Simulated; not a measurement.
# LuBi2ClO4 (element-swapped structure): how the settings move a relaxation

Question: which choices in the input matter for LuBi2ClO4 (element-swapped structure)?

Program: an electronic-structure code. Level of theory: reference: DFT PBE, plane waves, PAW, scalar-relativistic, no spin polarisation. These are calculated values, not measurements.

**1. Starting point**

Symmetry: P4/mmm, No. 123, tetragonal system. The conventional cell has a = 3.857 Å, b = 3.857 Å, c = 9.158 Å, α = 90.00°, β = 90.00°, γ = 90.00°. Lu (site symmetry 4/mmm) is surrounded by 8 O at 2.35 Å. Bi (site symmetry 4mm) is surrounded by 4 O at 2.24 Å. O (site symmetry 2mm) has 2 Bi at 2.24 Å and 2 Lu at 2.35 Å as nearest neighbours. Cl (site symmetry 4/mmm) is surrounded by 8 Bi at 3.44 Å.

Structure file:

```
CELL_PARAMETERS angstrom
3.85698 0.00000 0.00000
0.00000 3.85698 0.00000
0.00000 0.00000 9.15842
ATOMIC_POSITIONS crystal
Lu 0.00000 0.00000 0.00000
Bi 0.50000 0.50000 0.72930
Bi 0.50000 0.50000 0.27070
O 0.50000 0.00000 0.85400
O 0.00000 0.50000 0.85400
O 0.50000 0.00000 0.14600
O 0.00000 0.50000 0.14600
Cl 0.00000 0.00000 0.50000
```

**2. The reference run**

Contents of input.yaml:

```yaml
crystal:
  lattice:
    - [3.856981, 0.0, 0.0]
    - [0.0, 3.856981, 0.0]
    - [0.0, 0.0, 9.158421]
  atoms:
    - { symbol: Lu, position: [0.0, 0.0, 0.0] }
    - { symbol: Bi, position: [0.5, 0.5, 0.7293] }
    - { symbol: Bi, position: [0.5, 0.5, 0.2707] }
    - { symbol: O, position: [0.5, 0.0, 0.854] }
    - { symbol: O, position: [0.0, 0.5, 0.854] }
    - { symbol: O, position: [0.5, 0.0, 0.146] }
    - { symbol: O, position: [0.0, 0.5, 0.146] }
    - { symbol: Cl, position: [0.0, 0.0, 0.5] }
  symmetry: { tolerance: 0.0003 }
kpoints:
  mp_grid: { grid: [5, 5, 2], shift: [0, 0, 0] }
magnetization:
  spin_polarized: false
scf:
  occupations: { method: fermi_dirac }
hamiltonian:
  pseudopotentials: { kind: paw }
  xc: pbe
basis:
  ecutwfc: 420
output:
  forces: true
  stress: true
  eigenvalues: true
  write_density: true
  write_potential: true
  elf: true
  volumetric_format: npy
relax:
  max_steps: 40
  cell: {}
```

Run with:

```sh
dft run input.yaml --threads 1 --pin off --max-ram 2560MiB --backend cpu --events-out ev --progress --plain --runs-dir out
```

Output (excerpt; [...] marks lines left out):

```text
Warning: RAYON_NUM_THREADS=1 ignored (pool sized by the plan → 1); use --threads N
[...]
Pseudopotentials: kind: paw
Pseudopotential: Lu, paw, valence charge 25, recommended cutoff 420 eV (normal), Lu.paw
Pseudopotential: Bi, paw, valence charge 15, recommended cutoff 420 eV (normal), Bi.paw
Pseudopotential: O, paw, valence charge 6, recommended cutoff 420 eV (normal), O.paw
Pseudopotential: Cl, paw, valence charge 7, recommended cutoff 420 eV (normal), Cl.paw
Functional definition: PBE
[...]
Crystal: 8 atoms, lattice volume = 136.243 Å³
Basis set: ecut = 420 eV, 2679 PW (Γ), exchange–correlation on 54×54×128 points (8 copies of the dense FFT grid, shifted against one another)
[...]
    - [5.356024822023269e-34, 5.99874780066606e-34, 9.075930441048339]
  atoms:
    - { symbol: Lu, position: [7.980699647873843e-34, -6.028362146265394e-36, 2.338066016684395e-19] }
    - { symbol: Bi, position: [0.49999999999999994, 0.49999999999999994, 0.7253170331832205] }
    - { symbol: Bi, position: [0.49999999999999994, 0.49999999999999994, 0.27468296681677945] }
    - { symbol: O, position: [0.49999999999999994, -7.605245146506911e-35, 0.8505701384008982] }
    - { symbol: O, position: [1.8539956535019698e-35, 0.49999999999999994, 0.8505701384008982] }
    - { symbol: O, position: [0.49999999999999994, -7.605245146506912e-35, 0.14942986159910185] }
    - { symbol: O, position: [1.2464888296797015e-34, 0.49999999999999994, 0.14942986159910185] }
    - { symbol: Cl, position: [-6.346748355828073e-34, -5.259730734087371e-35, 0.5000000000000001] }
```

It took 61 s on 1 thread of Arm Neoverse V1, shared host; peak memory 0.45 GiB.

**3. Variant: mixing.algorithm msr1, mixing.beta 0.05, mixing.ndim 16**

input.yaml, as its differences from that of step 2:

```diff
@@ -21,2 +21,3 @@
   occupations: { method: fermi_dirac }
+  mixing: { algorithm: msr1, beta: 0.05, ndim: 16 }
 hamiltonian:
```

Run with:

```sh
dft run input.yaml --threads 1 --pin off --max-ram 2560MiB --backend cpu --events-out ev --progress --plain --runs-dir out
```

Output (excerpt; [...] marks lines left out):

```text
Warning: RAYON_NUM_THREADS=1 ignored (pool sized by the plan → 1); use --threads N
[...]
Pseudopotentials: kind: paw
Pseudopotential: Lu, paw, valence charge 25, recommended cutoff 420 eV (normal), Lu.paw
Pseudopotential: Bi, paw, valence charge 15, recommended cutoff 420 eV (normal), Bi.paw
Pseudopotential: O, paw, valence charge 6, recommended cutoff 420 eV (normal), O.paw
Pseudopotential: Cl, paw, valence charge 7, recommended cutoff 420 eV (normal), Cl.paw
[...]
    - { symbol: Bi, position: [0.5, 0.5, 0.7253168215502809] }
    - { symbol: Bi, position: [0.5, 0.5, 0.2746831784497192] }
    - { symbol: O, position: [0.5, 3.006866579123072e-35, 0.8505700482305721] }
    - { symbol: O, position: [-1.4476297956797773e-34, 0.5, 0.8505700482305721] }
    - { symbol: O, position: [0.5, 3.0068665791230725e-35, 0.14942995176942797] }
    - { symbol: O, position: [-1.1043362101614084e-34, 0.5, 0.14942995176942797] }
    - { symbol: Cl, position: [4.747502814005052e-34, -1.6792859163762546e-35, 0.5] }
```

It took 63 s on 1 thread of Arm Neoverse V1, shared host; peak memory 0.45 GiB.

With the changed mixing the energy agrees within 0.5 meV/atom. Cost: 57 SCF cycles against 45.

**4. Changing settings: occupations.method cold, occupations.width 0.01, eigensolver.kind davidson**

input.yaml, as its differences from that of step 2:

```diff
@@ -20,3 +20,4 @@
 scf:
-  occupations: { method: fermi_dirac }
+  occupations: { method: cold, width: 0.01 }
+  eigensolver: { kind: davidson }
 hamiltonian:
@@ -30,6 +31,2 @@
   eigenvalues: true
-  write_density: true
-  write_potential: true
-  elf: true
-  volumetric_format: npy
 relax:
```

Run with:

```sh
dft run input.yaml --threads 1 --pin off --max-ram 2560MiB --backend cpu --events-out ev --progress --plain --runs-dir out
```

Output (excerpt; [...] marks lines left out):

```text
Warning: RAYON_NUM_THREADS=1 ignored (pool sized by the plan → 1); use --threads N
[...]
Pseudopotentials: kind: paw
Pseudopotential: Lu, paw, valence charge 25, recommended cutoff 420 eV (normal), Lu.paw
Pseudopotential: Bi, paw, valence charge 15, recommended cutoff 420 eV (normal), Bi.paw
Pseudopotential: O, paw, valence charge 6, recommended cutoff 420 eV (normal), O.paw
Pseudopotential: Cl, paw, valence charge 7, recommended cutoff 420 eV (normal), Cl.paw
[...]
    - { symbol: Bi, position: [0.5, 0.5, 0.725317764085633] }
    - { symbol: Bi, position: [0.5, 0.5, 0.27468223591436686] }
    - { symbol: O, position: [0.5, -9.291845556892787e-35, 0.8505704312194579] }
    - { symbol: O, position: [-2.0949929925899038e-34, 0.5, 0.8505704312194579] }
    - { symbol: O, position: [0.5, -9.291845556892787e-35, 0.14942956878054217] }
    - { symbol: O, position: [-1.2991760443427766e-34, 0.5, 0.14942956878054217] }
    - { symbol: Cl, position: [-2.927016686184674e-35, 6.468450869177791e-35, 0.49999999999999994] }
```

Wall time 60 s (1 thread of Arm Neoverse V1, shared host); peak memory 0.43 GiB.

Changing the smearing and solver leaves the energy as it was (0.0 meV/atom).

(Part 1 of 3 ends here.)
